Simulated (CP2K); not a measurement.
# CH5FN2Si (SMILES C=NN[SiH2]F): IPEA1-xTB, part 2 of 2

CP2K 2026.2. Earlier steps stand in the parts before.

**3. The doublet cation**

molecule.xyz

```xyz
10

C      0.139300    -1.614700     0.852670
N     -0.365430    -1.413250    -0.284760
N     -0.414740    -0.180540    -0.813430
Si     0.125900     1.345430    -0.198150
F     -0.290290     2.309070    -1.413550
H      0.146700    -2.627770     1.213110
H      0.563830    -0.833760     1.483520
H     -0.850440    -0.207650    -1.726640
H      1.573040     1.431080    -0.075920
H     -0.627870     1.792080     0.963130
```

run.inp

```
&GLOBAL
  PROJECT run
  RUN_TYPE ENERGY
  PRINT_LEVEL MEDIUM
&END GLOBAL

&FORCE_EVAL
  METHOD QUICKSTEP
  &DFT
    CHARGE 1
    MULTIPLICITY 2
    SPIN_POLARIZED T
    &QS
      METHOD XTB
      EPS_DEFAULT 1.0E-10
      &XTB
        GFN_TYPE TBLITE
        &TBLITE
          METHOD IPEA1
        &END TBLITE
        CHECK_ATOMIC_CHARGES F
      &END XTB
    &END QS
    &POISSON
      PERIODIC NONE
      POISSON_SOLVER ANALYTIC
    &END POISSON
    &SCF
      SCF_GUESS ATOMIC
      EPS_SCF 1.0E-06
      MAX_SCF 150
      ADDED_MOS 8
      &DIAGONALIZATION
        ALGORITHM STANDARD
      &END DIAGONALIZATION
      &MIXING
        METHOD DIRECT_P_MIXING
        ALPHA 0.4
      &END MIXING
      &SMEAR ON
        METHOD FERMI_DIRAC
        ELECTRONIC_TEMPERATURE [K] 300
      &END SMEAR
    &END SCF
    &PRINT
      &MOMENTS
        PERIODIC F
        REFERENCE COM
        MAX_MOMENT 1
      &END MOMENTS
      &MO ON
        ENERGIES T
        OCCUPATION_NUMBERS T
        NDIGITS 6
        &EACH
          QS_SCF 0
        &END EACH
        ADD_LAST NUMERIC
      &END MO
      &HIRSHFELD OFF
      &END HIRSHFELD
    &END PRINT
  &END DFT
  &SUBSYS
    &CELL
      ABC 18.4 20.9 19.2
      PERIODIC NONE
    &END CELL
    &TOPOLOGY
      COORD_FILE_NAME molecule.xyz
      COORD_FILE_FORMAT XYZ
      &CENTER_COORDINATES
      &END CENTER_COORDINATES
    &END TOPOLOGY
  &END SUBSYS
&END FORCE_EVAL
```

Started as:

```bash
$ OMP_NUM_THREADS=1 cp2k.psmp -i run.inp -o run.out
```

Log:

```text
CP2K| version string:                                       CP2K version 2026.2
 CP2K| Input file name                                                   run.inp

 GLOBAL| Basis set file name                                           BASIS_SET
 GLOBAL| Potential file name                                           POTENTIAL
 GLOBAL| Coordinate file name                                       molecule.xyz
 GLOBAL| Method name                                                        CP2K
 GLOBAL| Project name                                                        run
 GLOBAL| Run type                                                         ENERGY
 GLOBAL| FFT library                                                       FFTW3
 GLOBAL| Diagonalization library                                       ScaLAPACK
 GLOBAL| Global print level                                               MEDIUM
 GLOBAL| Total number of message passing processes                             1
 GLOBAL| Number of threads for this process                                    1
 GLOBAL| CPU model name                          AMD EPYC 7R43 64-Core Processor

 CELL| Volume [angstrom^3]:                                          7383.552000
 CELL| Vector a [angstrom]:      18.400     0.000     0.000   |a| =    18.400000
 CELL| Vector b [angstrom]:       0.000    20.900     0.000   |b| =    20.900000
 CELL| Vector c [angstrom]:       0.000     0.000    19.200   |c| =    19.200000
 CELL| Angle (b,c), alpha [degree]:                                    90.000000
 CELL| Angle (a,c), beta  [degree]:                                    90.000000
 CELL| Angle (a,b), gamma [degree]:                                    90.000000
 CELL| Numerically orthorhombic:                                             YES
 CELL| Periodicity                                                          NONE

 GENERATE|  Preliminary Number of Bonds generated:                             0
 GENERATE|  Achieved consistency in connectivity generation.

                  #####   #####        #     #   #     #       #
                 #     # #     #      #    ##### #     #   # #####  ####
                 #     # #           #       #   ###   #       #   #    #
                 #     #  #####     #        #   #  #  #   #   #   ######
                 #   # #       #   #         #   #   # #   #   #   #
                 #    #  #     #  #          #   #  #  # # #   #    #   #
                  #### #  #####  #           #   ###   ##  #   #     ###

                                   IPEA1-xTB
                                 Version 0.0

 xTB| Parameter file                                             xTB1_parameters
 xTB| Basis expansion STO-NG                                                   6
 xTB| Basis expansion STO-NG for Hydrogen                                      4
 xTB| Repulsive pair potential accuracy                               0.1000E-09
 xTB| Repulsive enhancement factor                                      0.000000
 xTB| Halogen interaction potential                                            T
 xTB| Halogen interaction potential cutoff radius                         20.000
 xTB| Nonbonded interactions                                                   F
 xTB| vdW potential type:                                              DFTD3(BJ)
 xTB| D3 Dispersion: Parameter                                         dftd3.dat
 xTB| Huckel constants ks kp kd                        1.850     2.250     2.000
 xTB| Huckel constants ksp k2sh                                  2.080     2.850
 xTB| Mataga-Nishimoto exponent                                            2.000
 xTB| Repulsion potential exponent                                         1.500
 xTB| Coordination number scaling kcn(s) kcn(p) kc     0.006    -0.003    -0.005
 xTB| Electronegativity scaling                                           -0.007
 xTB| Halogen potential scaling kxr kx2                          1.300     0.440
 xTB| SCC mixer:                                                       AUTO
 xTB| tblite accuracy:                                                 1.000E+00
 xTB| tblite SCC mixer damping:                                            0.400
 xTB| tblite SCC mixer iterations:                                           250
 xTB| tblite SCC mixer memory:                                               250
 xTB| tblite SCC mixer solver:                                         GVD
 xTB| tblite SCC mixer omega0:                                         1.000E-02
 xTB| tblite SCC mixer min weight:                                     1.000E+00
 xTB| tblite SCC mixer max weight:                                     1.000E+05
 xTB| tblite SCC mixer weight factor:                                  1.000E-02

 ATOMIC KIND INFORMATION

  1. Atomic kind: C                                     Number of atoms:       1

     Orbital Basis Set                                                 C _STO-9G

       Number of orbital shell sets:                                           3
       Number of orbital shells:                                               3
       Number of primitive Cartesian functions:                               21
       Number of Cartesian basis functions:                                    5
       Number of spherical basis functions:                                    5
       Norm type:                                                              3

     AE Potential information for                                         Carbon
       Gaussian exponent of the core charge distribution:               3.373250
       Electronic configuration (s p d ...):                       2   2   0   0

[... 137 lines left out ...]
 SCF WAVEFUNCTION OPTIMIZATION

  Step     Update method      Time    Convergence         Total energy    Change
  ------------------------------------------------------------------------------
     1 TBLite/Diag 0.40E+00    0.0     0.63338656       -17.4813316106 -1.75E+01
     2 TBLite/Diag 0.40E+00    0.0     0.80853786       -15.9147667728  1.57E+00
     3 TBLite/Diag 0.40E+00    0.0     0.28386257       -19.0433921411 -3.13E+00
     4 TBLite/Diag 0.40E+00    0.0     0.05618368       -19.3767274094 -3.33E-01
     5 TBLite/Diag 0.40E+00    0.0     0.10802167       -19.5306172579 -1.54E-01
     6 TBLite/Diag 0.40E+00    0.0     0.02504940       -19.6128530645 -8.22E-02
     7 TBLite/Diag 0.40E+00    0.0     0.01315231       -19.6379980379 -2.51E-02
     8 TBLite/Diag 0.40E+00    0.0     0.05295374       -19.7073557616 -6.94E-02
     9 TBLite/Diag 0.40E+00    0.0     0.01853538       -19.7170975361 -9.74E-03
    10 TBLite/Diag 0.40E+00    0.0     0.01225893       -19.7175906194 -4.93E-04
    11 TBLite/Diag 0.40E+00    0.0     0.02064622       -19.7169245093  6.66E-04
    12 TBLite/Diag 0.40E+00    0.0     0.01159924       -19.7184336759 -1.51E-03
    13 TBLite/Diag 0.40E+00    0.0     0.00500560       -19.7186513788 -2.18E-04
    14 TBLite/Diag 0.40E+00    0.0     0.00074413       -19.7186550581 -3.68E-06
    15 TBLite/Diag 0.40E+00    0.0     0.00054841       -19.7186562667 -1.21E-06
    16 TBLite/Diag 0.40E+00    0.0     0.00013413       -19.7186567301 -4.63E-07
    17 TBLite/Diag 0.40E+00    0.0     0.00004823       -19.7186566718  5.83E-08
    18 TBLite/Diag 0.40E+00    0.0     0.00009603       -19.7186568679 -1.96E-07
    19 TBLite/Diag 0.40E+00    0.0     0.00004941       -19.7186569061 -3.82E-08
    20 TBLite/Diag 0.40E+00    0.0     0.00001534       -19.7186569083 -2.18E-09
    21 TBLite/Diag 0.40E+00    0.0     0.00000517       -19.7186569086 -3.62E-10
    22 TBLite/Diag 0.40E+00    0.0     0.00000149       -19.7186569087 -3.12E-11
    23 TBLite/Diag 0.40E+00    0.0     0.00000013       -19.7186569087 -9.95E-13

  *** SCF run converged in    23 steps ***

  Core Hamiltonian energy:                                    -20.00981731033321
  Repulsive potential energy:                                   0.20888204040246
  Electrostatic energy:                                         0.08945410319343
  Self-consistent dispersion energy:                            0.00000000000000
  Non-self consistent dispersion energy:                       -0.00314607644090
  Correction for halogen bonding:                               0.00000000000000
  Electronic entropic energy:                                  -0.00030286227876
  Fermi energy:                                                -0.61348441173587

  Total energy:                                               -19.71865690867926
  Total energy (extrapolated to T->0):                        -19.71850547753987

 MULLIKEN POPULATION ANALYSIS

 # Atom  Element  Kind  Atomic population (alpha,beta)   Net charge  Spin moment
      1   C          1           2.073229     1.807520     0.119251     0.265709
      2   N          2           2.551042     2.504193    -0.055235     0.046849
      3   N          2           2.728365     2.330154    -0.058518     0.398211
[... 6 lines of this table left out ...]
     10   H          5           0.517455     0.417997     0.064548     0.099457
 # Total charge and spin        14.999836    14.000164     1.000000

 TB_DIPOLE| Dipole type                                             non-periodic
 TB_DIPOLE| Ref. Point [Bohr]      16.48899353      20.85858433      17.63918608
 TB_DIPOLE| Moment [a.u.]           0.38143966      -0.84749078       1.10261772
 TB_DIPOLE| Moment [Debye]          0.96952281      -2.15410650       2.80257442
 TB_DIPOLE| Derivative [a.u.]       0.00000000       0.00000000       0.00000000

 MO| ALPHA EIGENVALUES AND OCCUPATION NUMBERS
 MO|
 MO|  Index      Eigenvalue [a.u.]        Eigenvalue [eV]             Occupation
 MO|      1              -1.225315             -33.342510               1.000000
 MO|      2              -1.136140             -30.915942               1.000000
 MO|      3              -1.066146             -29.011312               1.000000
[... 35 lines of this table left out ...]
 MO|     39              49.986998            1360.215382               0.000000
 MO| Sum:                                                              14.999836
 MO| E(Fermi):           -0.613484 a.u.        -16.693760 eV

 MO| BETA EIGENVALUES AND OCCUPATION NUMBERS
 MO|
 MO|  Index      Eigenvalue [a.u.]        Eigenvalue [eV]             Occupation
 MO|      1              -1.214037             -33.035640               1.000000
 MO|      2              -1.136191             -30.917326               1.000000
 MO|      3              -1.055341             -28.717287               1.000000
[... 18 lines of this table left out ...]
 MO|     22              -0.188948              -5.141528               0.000000
 MO| Sum:                                                              14.000164
 MO| E(Fermi):           -0.613484 a.u.        -16.693760 eV

 ENERGY| Total FORCE_EVAL ( QS ) energy [hartree]            -19.718656908679257

 MEMORY| Estimated peak process memory [MiB]                                 193

 -------------------------------------------------------------------------------
 ----                             MULTIGRID INFO                            ----
 -------------------------------------------------------------------------------
 total grid count     :          8190              cutoff [a.u.]            1.00

 -------------------------------------------------------------------------------
 -                                                                             -
 -                                T I M I N G                                  -
 -                                                                             -
 -------------------------------------------------------------------------------
 SUBROUTINE                       CALLS  ASD         SELF TIME        TOTAL TIME
                                MAXIMUM       AVERAGE  MAXIMUM  AVERAGE  MAXIMUM
 CP2K                                 1  1.0    0.004    0.004    0.121    0.121
 qs_energies                          1  2.0    0.000    0.000    0.103    0.103
 scf_env_do_scf                       1  3.0    0.000    0.000    0.097    0.097
 scf_env_do_scf_inner_loop           23  4.0    0.002    0.002    0.097    0.097
 qs_scf_new_mos                      23  5.0    0.000    0.000    0.087    0.087
 calculate_dm_sparse                 48  6.0    0.000    0.000    0.042    0.042
 cp_dbcsr_plus_fm_fm_t               48  7.0    0.000    0.000    0.041    0.041
 dbcsr_multiply_generic              48  8.0    0.001    0.001    0.031    0.031
 eigensolver                         47  6.0    0.003    0.003    0.020    0.020
 copy_dbcsr_to_fm                    92  6.5    0.001    0.001    0.019    0.019
 make_m2s                            96  9.0    0.001    0.001    0.018    0.018
 dbcsr_complete_redistribute        187  8.2    0.008    0.008    0.017    0.017
 qs_diis_b_step                      22  6.0    0.000    0.000    0.016    0.016
 cp_fm_syevd                         47  7.0    0.000    0.000    0.013    0.013
 qs_init_subsys                       1  2.0    0.002    0.002    0.011    0.011
 -------------------------------------------------------------------------------

 -------------------------------------------------------------------------------
```

Run time: 1.2 s. Hardware: 1 thread of AMD EPYC 7R43 (Zen 3), shared host; peak memory 0.19 GiB.

**4. Summary of results**

This closing draws on all 2 parts.

Level: IPEA1-xTB.

| quantity | value |
| --- | --- |
| singlet CH5FN2Si: total energy | -20.23538 Eh |
| singlet CH5FN2Si: dipole moment (from atomic charges alone) | 1.25 D |
| singlet CH5FN2Si: HOMO energy | -11.38 eV |
| singlet CH5FN2Si: LUMO energy | -5.92 eV |
| singlet CH5FN2Si: HOMO–LUMO gap | 5.45 eV |
| doublet cation: total energy | -19.71866 Eh |
| doublet cation: HOMO energy (highest over α and β) | -16.78 eV |
| doublet cation: LUMO energy (lowest over α and β) | -16.61 eV |
| vertical ionisation energy (to the doublet cation) | 14.061 eV |

**Reading.** Removing an electron at fixed nuclei costs 14.06 eV (1357 kJ/mol). No empirical shift is applied, and without it xTB methods put this difference several eV too high. The dipole (singlet CH5FN2Si) comes from point charges on the atoms alone, without atomic dipoles, so it is partial.
